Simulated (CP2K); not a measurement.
# PBE/TZV2P-MOLOPT-PBE-GTH (core potential) run of GaCNCl2 (SMILES N#[C][Ga]([Cl])[Cl]), part 2 of 2

CP2K 2026.2.

## (3) The distorted shape, same level

Input file molecule.xyz:

```xyz
5

N      1.117458    -1.619193     2.358245
C      0.701358    -1.016093     1.469445
Ga    -0.199400     0.288700    -0.455700
Cl    -1.735500    -0.526200    -1.643200
Cl     0.581700     2.197000    -0.881800
```

Input file molecule.inp:

```
&GLOBAL
 PROJECT molecule
 RUN_TYPE ENERGY
 PRINT_LEVEL MEDIUM
&END

&FORCE_EVAL
 METHOD QUICKSTEP
 &DFT
  BASIS_SET_FILE_NAME BASIS_MOLOPT_UZH
  POTENTIAL_FILE_NAME POTENTIAL_UZH
  ! Quickstep
  &QS
   METHOD GPW
   EPS_DEFAULT 1.0E-10
  &END
  &MGRID
   CUTOFF 400
   REL_CUTOFF 50
   NGRIDS 4
  &END
  ! isolated system
  &POISSON
   PERIODIC NONE
   POISSON_SOLVER MULTIPOLE
  &END
  ! self-consistent field
  &SCF
   SCF_GUESS ATOMIC
   EPS_SCF 1.0E-06
   MAX_SCF 150
   ADDED_MOS 10
   &DIAGONALIZATION
    ALGORITHM STANDARD
   &END
   &MIXING
    METHOD BROYDEN_MIXING
    ALPHA 0.3
    NBUFFER 8
   &END
  &END
  ! exchange and correlation
  &XC
   &XC_FUNCTIONAL PBE
   &END
  &END
  &PRINT
   &MOMENTS
    PERIODIC F
    REFERENCE COM
    MAX_MOMENT 1
   &END
   &MO ON
    ENERGIES T
    OCCUPATION_NUMBERS T
    NDIGITS 6
    &EACH
     QS_SCF 0
    &END
    ADD_LAST NUMERIC
   &END
   &HIRSHFELD OFF
   &END
  &END
 &END
 ! atoms, cell and kinds
 &SUBSYS
  ! box in angstrom
  &CELL
   ABC 9.9 10.8 11
   PERIODIC NONE
  &END
  &TOPOLOGY
   COORD_FILE_NAME molecule.xyz
   COORD_FILE_FORMAT XYZ
   &CENTER_COORDINATES
   &END
  &END
  &KIND N
   BASIS_SET TZV2P-MOLOPT-PBE-GTH-q5
   POTENTIAL GTH-PBE-q5
  &END
  &KIND C
   BASIS_SET TZV2P-MOLOPT-PBE-GTH-q4
   POTENTIAL GTH-PBE-q4
  &END
  &KIND Ga
   BASIS_SET TZV2P-MOLOPT-PBE-GTH-q13
   POTENTIAL GTH-PBE-q13
  &END
  &KIND Cl
   BASIS_SET TZV2P-MOLOPT-PBE-GTH-q7
   POTENTIAL GTH-PBE-q7
  &END
 &END
&END
```

Command:

```bash
$ OMP_NUM_THREADS=1 cp2k.psmp -i molecule.inp -o molecule.out
```

Output:

```text
CP2K| version string:                                       CP2K version 2026.2
 CP2K| Input file name                                              molecule.inp

 GLOBAL| Basis set file name                                    BASIS_MOLOPT_UZH
 GLOBAL| Potential file name                                       POTENTIAL_UZH
 GLOBAL| Coordinate file name                                       molecule.xyz
 GLOBAL| Method name                                                        CP2K
 GLOBAL| Project name                                                   molecule
 GLOBAL| Run type                                                         ENERGY
 GLOBAL| FFT library                                                       FFTW3
 GLOBAL| Diagonalization library                                       ScaLAPACK
 GLOBAL| Global print level                                               MEDIUM
 GLOBAL| Total number of message passing processes                             1
 GLOBAL| Number of threads for this process                                    1
 GLOBAL| CPU model name                                                  UNKNOWN

 CELL| Volume [angstrom^3]:                                          1176.120000
 CELL| Vector a [angstrom]:       9.900     0.000     0.000   |a| =     9.900000
 CELL| Vector b [angstrom]:       0.000    10.800     0.000   |b| =    10.800000
 CELL| Vector c [angstrom]:       0.000     0.000    11.000   |c| =    11.000000
 CELL| Angle (b,c), alpha [degree]:                                    90.000000
 CELL| Angle (a,c), beta  [degree]:                                    90.000000
 CELL| Angle (a,b), gamma [degree]:                                    90.000000
 CELL| Numerically orthorhombic:                                             YES
 CELL| Periodicity                                                          NONE

 GENERATE|  Preliminary Number of Bonds generated:                             0
 GENERATE|  Achieved consistency in connectivity generation.

 PW_GRID| Information for grid number                                          1
 PW_GRID| Cutoff [a.u.]                                                     26.3
 PW_GRID| spherical cutoff:                                                   NO
 PW_GRID|   Bounds   1              0      49                Points:          50
 PW_GRID|   Bounds   2              0      49                Points:          50
 PW_GRID|   Bounds   3              0      49                Points:          50
 PW_GRID| Volume element (a.u.^3)  0.6349E-01     Volume (a.u.^3)      7936.8513
 PW_GRID| Grid span                                                    HALFSPACE

 DFT| Spin restricted Kohn-Sham (RKS) calculation                            RKS
 DFT| Multiplicity                                                             1
 DFT| Number of spin states                                                    1
 DFT| Charge                                                                   0
 DFT| Self-interaction correction (SIC)                                       NO
 DFT| Cutoffs: density                                              1.000000E-10
 DFT|          gradient                                             1.000000E-10
 DFT|          tau                                                  1.000000E-10
 DFT|          cutoff_smoothing_range                               0.000000E+00
 DFT| XC density smoothing                                                  NONE
 DFT| XC derivatives                                                          PW

 FUNCTIONAL| PBE:

 QS| Method:                                                                 GPW
 QS| Density plane wave grid type                        NON-SPHERICAL FULLSPACE
 QS| Number of grid levels:                                                    4
 QS| Density cutoff [a.u.]:                                                200.0
 QS| Multi grid cutoff [a.u.]: 1) grid level                               200.0
 QS|                           2) grid level                                66.7
 QS|                           3) grid level                                22.2
 QS|                           4) grid level                                 7.4
 QS| Grid level progression factor:                                          3.0
 QS| Relative density cutoff [a.u.]:                                        25.0
 QS| Interaction thresholds: eps_pgf_orb:                                1.0E-05
 QS|                         eps_filter_matrix:                          0.0E+00
 QS|                         eps_core_charge:                            1.0E-12
 QS|                         eps_rho_gspace:                             1.0E-10
 QS|                         eps_rho_rspace:                             1.0E-10
 QS|                         eps_gvg_rspace:                             1.0E-05
 QS|                         eps_ppl:                                    1.0E-02
 QS|                         eps_ppnl:                                   1.0E-07

 ATOMIC KIND INFORMATION

  1. Atomic kind: N                                     Number of atoms:       1

     Orbital Basis Set                                   TZV2P-MOLOPT-PBE-GTH-q5

       Number of orbital shell sets:                                           1
       Number of orbital shells:                                               9
       Number of primitive Cartesian functions:                                5
[... 148 lines left out ...]
  Step     Update method      Time    Convergence         Total energy    Change
[... 1 line left out ...]
  Decoupling Energy:                                               0.0000395011
[... 1 line left out ...]
  Decoupling Energy:                                               0.0001192584
[... 1 line left out ...]
  Decoupling Energy:                                               0.0002312477
[... 1 line left out ...]
  Decoupling Energy:                                               0.0003379901
[... 1 line left out ...]
  Decoupling Energy:                                               0.0005065727
[... 1 line left out ...]
  Decoupling Energy:                                               0.0005743827
[... 1 line left out ...]
  Decoupling Energy:                                               0.0006644466
[... 1 line left out ...]
  Decoupling Energy:                                               0.0007474070
[... 1 line left out ...]
  Decoupling Energy:                                               0.0007864442
[... 1 line left out ...]
  Decoupling Energy:                                               0.0007956326
[... 1 line left out ...]
  Decoupling Energy:                                               0.0007993683
[... 1 line left out ...]
  Decoupling Energy:                                               0.0008002155
[... 1 line left out ...]
  Decoupling Energy:                                               0.0007997350
[... 1 line left out ...]
  Decoupling Energy:                                               0.0007993210
[... 1 line left out ...]
  Decoupling Energy:                                               0.0007992675
[... 1 line left out ...]
  Decoupling Energy:                                               0.0007994819
[... 1 line left out ...]
  Decoupling Energy:                                               0.0007995978
[... 1 line left out ...]
  Decoupling Energy:                                               0.0007996825
[... 1 line left out ...]
  Decoupling Energy:                                               0.0007996635
[... 1 line left out ...]
  Decoupling Energy:                                               0.0007996180
[... 1 line left out ...]
  Decoupling Energy:                                               0.0007995881
[... 1 line left out ...]
  Decoupling Energy:                                               0.0007995814
[... 2 lines left out ...]
  *** SCF run converged in    22 steps ***

  Electronic density on regular grids:        -35.9999999996        0.0000000004
  Core density on regular grids:               35.9999999973       -0.0000000027
  Total charge density on r-space grids:       -0.0000000023
  Total charge density g-space grids:          -0.0000000023

  Overlap energy of the core charge distribution:               0.00000768910950
  Self energy of the core charge distribution:               -202.87646235360876
  Core Hamiltonian energy:                                     55.71524951356999
  Hartree energy:                                              47.06937913887768
  Exchange-correlation energy:                                -20.08196276199524

  Total energy:                                              -120.17378877404684

 MO| EIGENVALUES AND OCCUPATION NUMBERS
 MO|
 MO|  Index      Eigenvalue [a.u.]        Eigenvalue [eV]             Occupation
 MO|      1              -0.830466             -22.598132               2.000000
 MO|      2              -0.827426             -22.515412               2.000000
 MO|      3              -0.822482             -22.380875               2.000000
[... 24 lines of this table left out ...]
 MO|     28               0.088456               2.407015               0.000000
 MO| Sum:                                                              36.000000
 MO| E(Fermi):           -0.296970 a.u.         -8.080953 eV
 MO| Band gap:            0.129775 a.u.          3.531345 eV

 !-----------------------------------------------------------------------------!
                     Mulliken Population Analysis

 #  Atom  Element  Kind  Atomic population                           Net charge
       1     N        1          5.527826                             -0.527826
       2     C        2          3.803598                              0.196402
       3     Ga       3         12.131338                              0.868662
       4     Cl       4          7.269196                             -0.269196
       5     Cl       4          7.268041                             -0.268041
 # Total charge                             36.000000                 -0.000000

 !-----------------------------------------------------------------------------!

 ELECTRIC/MAGNETIC MOMENTS
  Reference Point [Bohr]              9.58960829     10.16296819      8.91716061
  Charges
    Electronic=    -36.00000000    Core=    36.00000000    Total=    -0.00000000
  Dipoles are based on the traditional operator.
  Dipole moment [Debye]
    X= -0.1532529E+01 Y=  0.2229506E+01 Z= -0.3289655E+01  Total=      4.2592460

 ENERGY| Total FORCE_EVAL ( QS ) energy [hartree]           -120.173788774046841

 MEMORY| Estimated peak process memory [MiB]                                1574

 -------------------------------------------------------------------------------
 ----                             MULTIGRID INFO                            ----
 -------------------------------------------------------------------------------
 count for grid        1:          73066          cutoff [a.u.]          200.00
 count for grid        2:          42636          cutoff [a.u.]           66.67
 count for grid        3:          24246          cutoff [a.u.]           22.22
 count for grid        4:           8580          cutoff [a.u.]            7.41
 total gridlevel count  :         148528

 -------------------------------------------------------------------------------
 -                                                                             -
 -                                T I M I N G                                  -
 -                                                                             -
 -------------------------------------------------------------------------------
 SUBROUTINE                       CALLS  ASD         SELF TIME        TOTAL TIME
                                MAXIMUM       AVERAGE  MAXIMUM  AVERAGE  MAXIMUM
 CP2K                                 1  1.0    0.145    0.145   37.446   37.446
 qs_energies                          1  2.0    0.000    0.000   36.710   36.710
 scf_env_do_scf                       1  3.0    0.000    0.000   36.080   36.080
 scf_env_do_scf_inner_loop           22  4.0    0.002    0.002   36.080   36.080
 qs_ks_update_qs_env                 22  5.0    0.000    0.000   26.062   26.062
 rebuild_ks_matrix                   22  6.0    0.000    0.000   26.060   26.060
 qs_ks_build_kohn_sham_matrix        22  7.0    0.003    0.003   26.060   26.060
 fft_wrap_pw1pw2                    401 10.1    0.007    0.007   20.397   20.397
 qs_vxc_create                       22  8.0    0.000    0.000   20.241   20.241
 xc_vxc_pw_create                    22  9.0    0.242    0.242   20.240   20.240
 fft_wrap_pw1pw2_200                266 11.4    2.294    2.294   19.872   19.872
 xc_rho_set_and_dset_create          22 10.0    0.162    0.162   11.707   11.707
 xc_pw_derive                       132 11.0    0.001    0.001   11.155   11.155
 fft3d_s                            402 12.1   10.898   10.898   10.904   10.904
 xc_pw_divergence                    22 10.0    0.001    0.001    8.193    8.193
 -------------------------------------------------------------------------------

 -------------------------------------------------------------------------------
```

It took 38 s on 1 thread of Arm Neoverse V2, shared host; peak memory 1.6 GiB.

## (4) Summary of results

This closing draws on all 2 parts.

Level: PBE/TZV2P-MOLOPT-PBE-GTH (core potential).

| quantity | value |
| --- | --- |
| first shape: total energy | -120.22034 Eh |
| first shape: dipole moment | 2.03 D |
| first shape: HOMO energy | -8.38 eV |
| first shape: LUMO energy | -3.38 eV |
| first shape: HOMO–LUMO gap | 5.00 eV |
| distorted shape: total energy | -120.17379 Eh |
| distorted shape: dipole moment | 4.26 D |
| distorted shape: HOMO energy | -8.08 eV |
| distorted shape: LUMO energy | -4.55 eV |
| distorted shape: HOMO–LUMO gap | 3.53 eV |
| energy change with the C2–Ga3 bond stretched from 1.918 to 2.494 Å | 1.267 eV |

What this shows: With the C2–Ga3 bond stretched from 1.918 to 2.494 Å the energy rises by 1.27 eV (29 kcal/mol). The first shape isn't relaxed at this level, so the change isn't measured from a minimum.
